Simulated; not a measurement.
# InAs (wurtzite): the cost of one run

Method: DFT PBE, scalar-relativistic, plane waves, PAW.

### 1 The starting structure

Symmetry: P6_3mc, No. 186, hexagonal system. Conventional cell: a = 4.274 Å, b = 4.274 Å, c = 7.025 Å, α = 90.00°, β = 90.00°, γ = 120.00°. Around In (site symmetry 3m) lie 4 As at 2.62 to 2.63 Å. As (site symmetry 3m) is surrounded by 4 In at 2.62 to 2.63 Å.

As a file:

```
In As
1.0
     4.27400    0.00000    0.00000
    -2.13700    3.70139    0.00000
     0.00000    0.00000    7.02500
In As
2 2
Direct
  0.33333 0.66667 0.00000
  0.66667 0.33333 0.50000
  0.33333 0.66667 0.37500
  0.66667 0.33333 0.87500
```

### 2 Cell and atoms relaxed at 0 GPa

Input file input.yaml:

```yaml
crystal:
  lattice:
    - [4.274, 0.0, 0.0]
    - [-2.137, 3.7013925758, 0.0]
    - [0.0, 0.0, 7.025]
  atoms:
    - { symbol: In, position: [0.3333333333, 0.6666666667, 0.0] }
    - { symbol: In, position: [0.6666666667, 0.3333333333, 0.5] }
    - { symbol: As, position: [0.3333333333, 0.6666666667, 0.375] }
    - { symbol: As, position: [0.6666666667, 0.3333333333, 0.875] }
scf:
  occupations: { method: gaussian, width: 0.02 }
output:
  forces: true
  stress: true
  eigenvalues: true
  write_density: true
  write_potential: true
  elf: true
  volumetric_format: npy
hamiltonian:
  xc: pbe
basis:
  ecutwfc: 500
kpoints:
  mp_grid: { grid: [12, 12, 8] }
relax:
  f_tol: 0.002
  max_steps: 60
  cell: { stress_tol: 0.02, p_target: 0 }
```

Launch:

```sh
$ dft run input.yaml --threads 4 --pin off --max-ram 10240MiB --backend cpu --events-out ev --progress --plain --runs-dir out
```

**Question.** How long does this run take on 4 threads of Arm Neoverse V2, shared host, and how much memory does it need?

About 64 s, with a peak of 0.71 GiB.
